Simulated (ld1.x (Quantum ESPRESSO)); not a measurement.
# Pseudopotential generation for Ce: ultrasoft, PBE

Aim: build the potential from the settings below, then test how well it stands in for the atom: other configurations, scattering, ghost states and the plane-wave cutoff that it needs.

The numbers are computed with ld1.x (Quantum ESPRESSO) 7.5 (PBE, scalar-relativistic, spin-unpolarised reference atom).

### 1 Settings

Typed settings, in words:

| Item | Value |
| --- | --- |
| element | cerium (Ce, Z = 58) |
| type | ultrasoft |
| frozen core | [Kr] 4d10 |
| valence charge | 12 |
| reference configuration | 4f1 5s2 5p6 5d1 6s2 6p0 |
| partial waves | 5s (bound): rcut 2.35, rcutus 2.95 bohr; 6s (bound): rcut 2.35, rcutus 2.95 bohr; 5p (bound): rcut 3.15, rcutus 3.35 bohr; 6p (bound, empty): rcut 3.15, rcutus 3.35 bohr; 5d (bound): rcut 3.50, rcutus 4.00 bohr; 5d channel at 2.5 Ry: rcut 3.50, rcutus 4.00 bohr; 4f (bound): rcut 1.70, rcutus 1.95 bohr; 4f channel at 0.2 Ry: rcut 1.70, rcutus 1.95 bohr |
| local potential | all-electron potential smoothed inside 1.55 bohr (lloc = -2) |
| core correction | Bessel-smoothed model core inside 1.55 bohr |
| augmentation charge | PSQ, inside the norm-conserving radii |

The outer shells as boxes (Hund's rule for the drawing; the calculation is spin-unpolarised):

```
[Kr] core
4d [↑↓][↑↓][↑↓][↑↓][↑↓]
4f [↑ ][  ][  ][  ][  ][  ][  ]
5s [↑↓]
5p [↑↓][↑↓][↑↓]
5d [↑ ][  ][  ][  ][  ]
6s [↑↓]
6p [  ][  ][  ]
```

### 2 Generation

Ce.in

```
 &input
   title='Ce', zed=58., rel=1, dft='PBE', iswitch=3,
   config='[Xe] 4f1 5d1 6s2 6p0',
   nld=4, rlderiv=4.35, eminld=-5.0, emaxld=5.0, deld=0.02
 /
 &inputp
   pseudotype=3, tm=.true., lloc=-2, rcloc=1.55,
   nlcc=.true., new_core_ps=.true., rcore=1.55,
   which_augfun='PSQ', rmatch_augfun_nc=.true.,
   file_pseudopw='Ce.UPF', file_wfcaegen='ae.wfc', file_wfcncgen='nc.wfc', file_beta='beta', file_chi='chi', file_wfcusgen='us.wfc'
 /
8
5S  1  0   2.00   0.00  2.35  2.95  0.0
6S  2  0   2.00   0.00  2.35  2.95  0.0
5P  2  1   6.00   0.00  3.15  3.35  0.0
6P  3  1   0.00   0.00  3.15  3.35  0.0
5D  3  2   1.00   0.00  3.50  4.00  0.0
5D  3  2   0.00   2.50  3.50  4.00  0.0
4F  4  3   1.00   0.00  1.70  1.95  0.0
4F  4  3   0.00   0.20  1.70  1.95  0.0
 &test
   configts(1)='4f1 5s2 5p6 5d1 6s2 6p0'
 /
```

Started as:

```console
$ ld1.x < Ce.in > Ce.out
```

The output, Ce.out (without the banner and most projector matrices):

```text
     Program LD1 v.7.5
     --------------------------- All-electron run ----------------------------

     Ce
     scalar relativistic calculation

     atomic number is 58.00
     dft =PBE   lsd =0 sic =0 latt =0  beta=0.20 tr2=1.0E-14
     Exchange-correlation= PBE
                           (   1   4   3   4   0   0   0)
     mesh =1255 r(mesh) = 100.94310 a.u. xmin = -7.00 dx = 0.01250
     1 Ry =  13.60569312 eV, c = 137.03599908

     n l     nl                  e(Ry)          e(Ha)          e(eV)
     1 0     1S 1( 2.00)     -2959.8822     -1479.9411    -40271.2494
     2 0     2S 1( 2.00)      -473.9186      -236.9593     -6447.9906
     2 1     2P 1( 6.00)      -424.4245      -212.2122     -5774.5890
     3 0     3S 1( 2.00)      -102.0511       -51.0255     -1388.4756
     3 1     3P 1( 6.00)       -86.3125       -43.1563     -1174.3417
     4 0     4S 1( 2.00)       -20.6496       -10.3248      -280.9523
     4 1     4P 1( 6.00)       -15.5126        -7.7563      -211.0600
     3 2     3D 1(10.00)       -63.9638       -31.9819      -870.2723
     5 0     5S 1( 2.00)        -2.9833        -1.4916       -40.5896
     5 1     5P 1( 6.00)        -1.7070        -0.8535       -23.2249
     4 2     4D 1(10.00)        -8.1205        -4.0602      -110.4850
     4 3     4F 1( 1.00)        -0.3955        -0.1978        -5.3816
     5 2     5D 1( 1.00)        -0.2248        -0.1124        -3.0589
     6 0     6S 1( 2.00)        -0.2752        -0.1376        -3.7445
     6 1     6P 1( 0.00)        -0.0991        -0.0495        -1.3482

     final scf error:  9.3E-15 reached in  34 iterations

     Etot =  -17720.920199 Ry,   -8860.460100 Ha, -241105.402090 eV

     Ekin =   18783.408991 Ry,    9391.704496 Ha,  255561.298541 eV
     Encl =  -42926.196824 Ry,  -21463.098412 Ha, -584040.660919 eV
     Eh   =    6840.264268 Ry,    3420.132134 Ha,   93066.536514 eV
     Exc  =    -418.396635 Ry,    -209.198318 Ha,   -5692.576226 eV

     normalization and overlap integrals

     s(1S/1S) =  1.000000  <r> =   0.0246  <r2> =    0.0008  r(max) =   0.0158
     s(2S/2S) =  1.000000  <r> =   0.1052  <r2> =    0.0131  r(max) =   0.0887
     s(2P/2P) =  1.000000  <r> =   0.0924  <r2> =    0.0104  r(max) =   0.0717
     s(3S/3S) =  1.000000  <r> =   0.2786  <r2> =    0.0887  r(max) =   0.2534
     s(3P/3P) =  1.000000  <r> =   0.2767  <r2> =    0.0887  r(max) =   0.2502
     s(4S/4S) =  1.000000  <r> =   0.6373  <r2> =    0.4581  r(max) =   0.5928
     s(4P/4P) =  1.000000  <r> =   0.6748  <r2> =    0.5175  r(max) =   0.6154
     s(3D/3D) =  1.000000  <r> =   0.2536  <r2> =    0.0758  r(max) =   0.2049
     s(5S/5S) =  1.000000  <r> =   1.5175  <r2> =    2.5863  r(max) =   1.3697
     s(5P/5P) =  1.000000  <r> =   1.7596  <r2> =    3.5093  r(max) =   1.5520
     s(4D/4D) =  1.000000  <r> =   0.7442  <r2> =    0.6422  r(max) =   0.6551
     s(4F/4F) =  1.000000  <r> =   1.1051  <r2> =    1.6272  r(max) =   0.7061
     s(5D/5D) =  1.000000  <r> =   2.9518  <r2> =   10.5529  r(max) =   2.1480
     s(6S/6S) =  1.000000  <r> =   4.3478  <r2> =   21.4049  r(max) =   3.7231
     s(6P/6P) =  1.000000  <r> =   5.9220  <r2> =   40.2248  r(max) =   4.9016

     ------------------------ End of All-electron run ------------------------

     --------------------- Generating US pseudopotential ---------------------

      Generating local potential from pseudized AE potential:
      Matching radius rcloc =   1.5500
      Enforcing V''(0)=0 (lloc=-2)

      Local pseudo, rcloc= 1.552 Estimated cut-off energy=    12.85 Ry

      Computing core charge for nlcc:

       r > 1.55 : true rho core
      Core charge pseudized with two Bessel functions
      Integrated core pseudo-charge :   6.20
      Wfc-us  5S rcutus= 2.973  Estimated cut-off energy=     6.59 Ry
      Wfc-us  6S rcutus= 2.973  Estimated cut-off energy=    13.41 Ry
      Wfc-us  5P rcutus= 3.369  Estimated cut-off energy=     7.81 Ry
      Wfc-us  6P rcutus= 3.369  Estimated cut-off energy=    14.63 Ry
      Wfc-us  5D rcutus= 4.013  Estimated cut-off energy=     7.27 Ry
      Wfc-us  5D rcutus= 4.013  Estimated cut-off energy=     9.71 Ry
      Wfc-us  4F rcutus= 1.944  Estimated cut-off energy=    42.36 Ry
      Wfc-us  4F rcutus= 1.944  Estimated cut-off energy=    65.19 Ry

     Q pseudized with Bessel functions
     Expected ecutrho=     203.5008 due to l1=  3   l2=  3

     ------------------- End of pseudopotential generation -------------------

     [... the all-electron block is printed once more ...]


     Computing logarithmic derivative in   4.35283
     Computing logarithmic derivative in   4.35283
     Computing the partial wave expansion
     R is outside the sphere for l=    0 j= 0.00
     R is outside the sphere for l=    0 j= 0.00
     R is outside the sphere for l=    1 j= 0.00
     R is outside the sphere for l=    1 j= 0.00
     R is outside the sphere for l=    2 j= 0.00
     R is outside the sphere for l=    2 j= 0.00
     R is outside the sphere for l=    3 j= 0.00
     R is outside the sphere for l=    3 j= 0.00

     ---------------------- Testing the pseudopotential ----------------------

     Ce
     scalar relativistic calculation

     atomic number is 58.00   valence charge is 12.00
     dft =PBE   lsd =0 sic =0 latt =0  beta=0.20 tr2=1.0E-14
     mesh =1255 r(mesh) = 100.94310 xmin = -7.00 dx = 0.01250

     n l     nl             e AE (Ry)        e PS (Ry)    De AE-PS (Ry)
     4 3     4F   1( 1.00)       -0.39554       -0.39553       -0.00001
     1 0     5S   1( 2.00)       -2.98328       -2.98327       -0.00001
     2 1     5P   1( 6.00)       -1.70700       -1.70699       -0.00001
     3 2     5D   1( 1.00)       -0.22482       -0.22482       -0.00001
     2 0     6S   1( 2.00)       -0.27522       -0.27521       -0.00000
     3 1     6P   1( 0.00)       -0.09909       -0.09909       -0.00000

     eps = 2.1E-15  iter =  6

     Etot =  -17720.920199 Ry,   -8860.460100 Ha, -241105.402090 eV
     Etotps =   -89.324081 Ry,     -44.662040 Ha,   -1215.316033 eV

     Ekin =      13.553909 Ry,       6.776955 Ha,     184.410327 eV
     Encl =    -169.698747 Ry,     -84.849374 Ha,   -2308.869081 eV
     Ehrt =      64.435610 Ry,      32.217805 Ha,     876.691137 eV
     Ecxc =     -22.212675 Ry,     -11.106338 Ha,    -302.218841 eV
     (Ecc =      -9.585504 Ry,      -4.792752 Ha,    -130.417423 eV)
     Epseu=      24.597823 Ry,      12.298911 Ha,     334.670426 eV

     ---------------------- End of pseudopotential test ----------------------
```

Run time: 1.6 s. Hardware: 1 thread of Neoverse-V2, shared host. (Generation and the later configuration tests together.)

Partial waves on a coarse radial grid (AE all-electron, PS pseudo):

```
r (bohr)    5d AE   5d PS
   0.200   0.1552  0.0009
   0.400  -0.1716  0.0066
   0.600  -0.2705  0.0216
   0.800  -0.1280  0.0486
   1.000   0.0845  0.0886
   1.200   0.2787  0.1408
   1.400   0.4275  0.2024
   1.600   0.5282  0.2693
   1.800   0.5880  0.3363
   2.000   0.6161  0.3983
   2.200   0.6217  0.4505
   2.400   0.6118  0.4894
   2.600   0.5922  0.5131
   2.800   0.5666  0.5216
   3.000   0.5379  0.5161
   3.200   0.5078  0.4995
   3.400   0.4774  0.4754
   3.600   0.4473  0.4472
   3.800   0.4179  0.4179
   4.000   0.3894  0.3894
   4.200   0.3619  0.3619
   4.400   0.3356  0.3356
   4.600   0.3105  0.3105
   4.800   0.2866  0.2866
   5.000   0.2642  0.2642
   5.200   0.2430  0.2430
```

### 3 Testing the new file in other configurations

Ce.test.in

```
 &input
   title='Ce', zed=58., rel=1, dft='PBE', iswitch=2,
   config='[Xe] 4f1 5d1 6s2 6p0'
 /
 &test
   file_pseudo='Ce.UPF', nconf=8,
   configts(1)='4f1 5s2 5p6 5d1 6s2 6p0',
   configts(2)='4f1 5s2 5p6 5d1 6s1 6p0',
   configts(3)='4f1 5s2 5p6 5d1 6s0 6p0',
   configts(4)='4f1 5s2 5p6 5d0 6s0 6p0',
   configts(5)='4f1 5s2 5p6 5d1 6s0 6p2',
   configts(6)='4f1 5s2 5p6 5d1 6s0 6p1',
   configts(7)='4f1 5s1 5p6 5d1 6s2 6p0',
   configts(8)='4f0 5s2 5p6 5d2 6s1 6p0'
 /
```

Started as:

```console
$ ld1.x < Ce.test.in > Ce.test.out
```

Ce.test.out, the pseudopotential blocks:

```text
     ---------------------- Testing the pseudopotential ----------------------

     Ce
     scalar relativistic calculation

     atomic number is 58.00   valence charge is 12.00
     dft =PBE   lsd =0 sic =0 latt =0  beta=0.20 tr2=1.0E-14
     mesh =1255 r(mesh) = 100.94310 xmin = -7.00 dx = 0.01250

     n l     nl             e AE (Ry)        e PS (Ry)    De AE-PS (Ry)
     4 3     4F   1( 1.00)       -0.39554       -0.39553       -0.00001
     1 0     5S   1( 2.00)       -2.98328       -2.98327       -0.00001
     2 1     5P   1( 6.00)       -1.70700       -1.70699       -0.00001
     3 2     5D   1( 1.00)       -0.22482       -0.22482       -0.00001
     2 0     6S   1( 2.00)       -0.27522       -0.27521       -0.00000
     3 1     6P   1( 0.00)       -0.09909       -0.09909       -0.00000

     eps = 2.1E-15  iter =  6

     Etot =  -17720.920199 Ry,   -8860.460100 Ha, -241105.402089 eV
     Etotps =   -89.324081 Ry,     -44.662040 Ha,   -1215.316033 eV

     Ekin =      13.553909 Ry,       6.776955 Ha,     184.410327 eV
     Encl =    -169.698747 Ry,     -84.849374 Ha,   -2308.869081 eV
     Ehrt =      64.435610 Ry,      32.217805 Ha,     876.691137 eV
     Ecxc =     -22.212675 Ry,     -11.106338 Ha,    -302.218841 eV
     (Ecc =      -9.585504 Ry,      -4.792752 Ha,    -130.417423 eV)
     Epseu=      24.597823 Ry,      12.298911 Ha,     334.670426 eV

     ---------------------- End of pseudopotential test ----------------------

     ---------------------- Testing the pseudopotential ----------------------

     Ce
     scalar relativistic calculation

     atomic number is 58.00   valence charge is 12.00
     dft =PBE   lsd =0 sic =0 latt =0  beta=0.20 tr2=1.0E-14
     mesh =1255 r(mesh) = 100.94310 xmin = -7.00 dx = 0.01250

     n l     nl             e AE (Ry)        e PS (Ry)    De AE-PS (Ry)
     4 3     4F   1( 1.00)       -0.82941       -0.83077        0.00137
     1 0     5S   1( 2.00)       -3.41721       -3.41595       -0.00126
     2 1     5P   1( 6.00)       -2.13984       -2.13830       -0.00154
     3 2     5D   1( 1.00)       -0.62936       -0.62812       -0.00124
     2 0     6S   1( 1.00)       -0.62399       -0.62443        0.00043
     3 1     6P   1( 0.00)       -0.40113       -0.40030       -0.00083

     eps = 1.3E-16  iter = 20

     Etot =  -17720.474066 Ry,   -8860.237033 Ha, -241099.332135 eV
     Etotps =   -88.877679 Ry,     -44.438840 Ha,   -1209.242427 eV
     dEtot_ae =       0.446133 Ry
     dEtot_ps =       0.446402 Ry,   Delta E=      -0.000268 Ry

     Ekin =      12.540479 Ry,       6.270239 Ha,     170.621905 eV
     Encl =    -164.510277 Ry,     -82.255138 Ha,   -2238.276339 eV
     Ehrt =      59.539399 Ry,      29.769700 Ha,     810.074792 eV
     Ecxc =     -21.926958 Ry,     -10.963479 Ha,    -298.331468 eV
     (Ecc =      -9.585504 Ry,      -4.792752 Ha,    -130.417423 eV)
     Epseu=      25.479678 Ry,      12.739839 Ha,     346.668684 eV

     ---------------------- End of pseudopotential test ----------------------

     ---------------------- Testing the pseudopotential ----------------------

     Ce
     scalar relativistic calculation

     atomic number is 58.00   valence charge is 12.00
     dft =PBE   lsd =0 sic =0 latt =0  beta=0.20 tr2=1.0E-14
     mesh =1255 r(mesh) = 100.94310 xmin = -7.00 dx = 0.01250

     n l     nl             e AE (Ry)        e PS (Ry)    De AE-PS (Ry)
     4 3     4F   1( 1.00)       -1.33614       -1.33714        0.00100
     1 0     5S   1( 2.00)       -3.92280       -3.91419       -0.00861  !
     2 1     5P   1( 6.00)       -2.64115       -2.63202       -0.00913  !
     3 2     5D   1( 1.00)       -1.09179       -1.08471       -0.00708  !
     2 0     6S   1( 0.00)       -1.01157       -1.01249        0.00092
     3 1     6P   1( 0.00)       -0.74086       -0.73708       -0.00379

     eps = 2.9E-15  iter = 12

     Etot =  -17719.659619 Ry,   -8859.829810 Ha, -241088.251027 eV
     Etotps =   -88.062411 Ry,     -44.031206 Ha,   -1198.150145 eV
     dEtot_ae =       1.260580 Ry
     dEtot_ps =       1.261669 Ry,   Delta E=      -0.001090 Ry

     Ekin =      11.106998 Ry,       5.553499 Ha,     151.118403 eV
     Encl =    -158.547274 Ry,     -79.273637 Ha,   -2157.145552 eV
     Ehrt =      54.351001 Ry,      27.175501 Ha,     739.483046 eV
     Ecxc =     -21.623348 Ry,     -10.811674 Ha,    -294.200631 eV
     (Ecc =      -9.585504 Ry,      -4.792752 Ha,    -130.417423 eV)
     Epseu=      26.650211 Ry,      13.325105 Ha,     362.594589 eV

     ---------------------- End of pseudopotential test ----------------------
```

5 tests gave no usable energy difference (4f1 5s2 5p6 5d0 6s0 6p0; 4f1 5s2 5p6 5d1 6s0 6p2; 4f1 5s2 5p6 5d1 6s0 6p1; 4f1 5s1 5p6 5d1 6s2 6p0; others); the test run stopped with "negative norm?".

The tests as a table, with energies relative to 4f1 5s2 5p6 5d1 6s2 6p0.

| valence configuration | charge | ΔE all-electron (eV) | error AE − PS (meV) |
| --- | --- | --- | --- |
| 4f1 5s2 5p6 5d1 6s1 6p0 | +1 | 6.070 | -3.6 |
| 4f1 5s2 5p6 5d1 6s0 6p0 | +2 | 17.151 | -15 |

### 4 Logarithmic derivatives

Taken from the files of the generation run. The phase is arctan(r·u′/u) with u = r·R, unwrapped, with energies in Ry. A pole is an energy at which the radial function vanishes at the test radius. The pseudo phase is shifted by a multiple of π to meet the all-electron one at the reference energy. Levels narrower than the energy grid can be missing from the poles. Left out: p, where the overlap operator is not positive , so their phases aren't trusted. The last column is the largest difference on the grid between −1 and +1 Ry.

| channel | radius (bohr) | reference (Ry) | poles AE | poles PS | window around the reference with phases within 0.05 rad (Ry) | largest difference near zero (rad) |
| --- | --- | --- | --- | --- | --- | --- |
| s | 4.35 | -0.28 | -2.99, 0.39, 3.65 | -2.99, 0.40, 2.08, 4.01 | below 1.6 | 0.001 |
| d | 4.35 | -0.22 | -0.06, 2.19 | -0.06, 2.19 | below 0.8 | 0.055 |
| f | 4.35 | -0.40 | -0.38, 1.49, 4.05 | -0.38, 1.49, 4.10 | below 2.5 | 0.000 |

Phases (rad) along the scan:

| E (Ry) | d AE | d PS | f AE | f PS |
| --- | --- | --- | --- | --- |
| -5.00 | 1.467 | 1.467 | 1.470 | 1.470 |
| -4.48 | 1.461 | 1.461 | 1.465 | 1.465 |
| -3.96 | 1.454 | 1.454 | 1.459 | 1.459 |
| -3.44 | 1.445 | 1.445 | 1.451 | 1.451 |
| -2.92 | 1.433 | 1.433 | 1.442 | 1.442 |
| -2.40 | 1.418 | 1.418 | 1.430 | 1.430 |
| -1.88 | 1.397 | 1.397 | 1.414 | 1.414 |
| -1.36 | 1.361 | 1.361 | 1.391 | 1.391 |
| -0.84 | 1.284 | 1.283 | 1.352 | 1.352 |
| -0.32 | 0.302 | 0.299 | -1.819 | -1.819 |
| 0.20 | -1.776 | -1.780 | -2.045 | -2.045 |
| 0.72 | -2.378 | -2.414 | -3.740 | -3.740 |
| 1.24 | -4.353 | -4.365 | -4.616 | -4.615 |
| 1.76 | -4.629 | -4.630 | -4.795 | -4.795 |
| 2.28 | -4.726 | -4.727 | -5.064 | -5.058 |
| 2.80 | -4.806 | -4.807 | -7.330 | -7.300 |
| 3.32 | -4.948 | -4.961 | -7.735 | -7.729 |
| 3.84 | -6.114 | -6.713 | -7.829 | -7.824 |
| 4.36 | -7.612 | -7.689 | -7.889 | -7.882 |
| 4.88 | -7.760 | -7.805 | -7.959 | -7.943 |

### 5 Plane-wave convergence, by spherical Bessel functions

This step uses the generator's waves and projectors in a separate script. Basis: spherical Bessel functions vanishing at 20 bohr, q² up to the cutoff; potential fixed at the reference.

No cutoffs are read. The overlap operator is not positive in p (lowest eigenvalue -0.341), so the test is not defined there. The ghost test is not conclusive.

### 6 Results

| quantity | value |
| --- | --- |
| cutoffs | not determined |
| bound ghosts | not determined |
| largest test error (AE − PS) | -15 meV, for 4f1 5s2 5p6 5d1 6s0 6p0 (5 tests unsolved) |
| largest phase difference near zero energy, channels read | 0.055 rad |
| lowest eigenvalue of the overlap (Bessel basis) | -0.341 (p) |
| density cutoff estimated by the generator | 204 Ry |

**Reading.** The overlap operator is not positive definite in p, so a plane-wave run would break down once the basis is large enough. The worst unpolarised test, 4f1 5s2 5p6 5d1 6s0 6p0, is off by 15 meV on 17.2 eV; by total energies transferability rates as good where solved. The test run broke off, so later configurations gave nothing; the verdict rests on few tests. No cutoffs are read. Ghosts could not be judged. Of the channels read, d scatters worst near zero energy, by up to 0.06 rad.
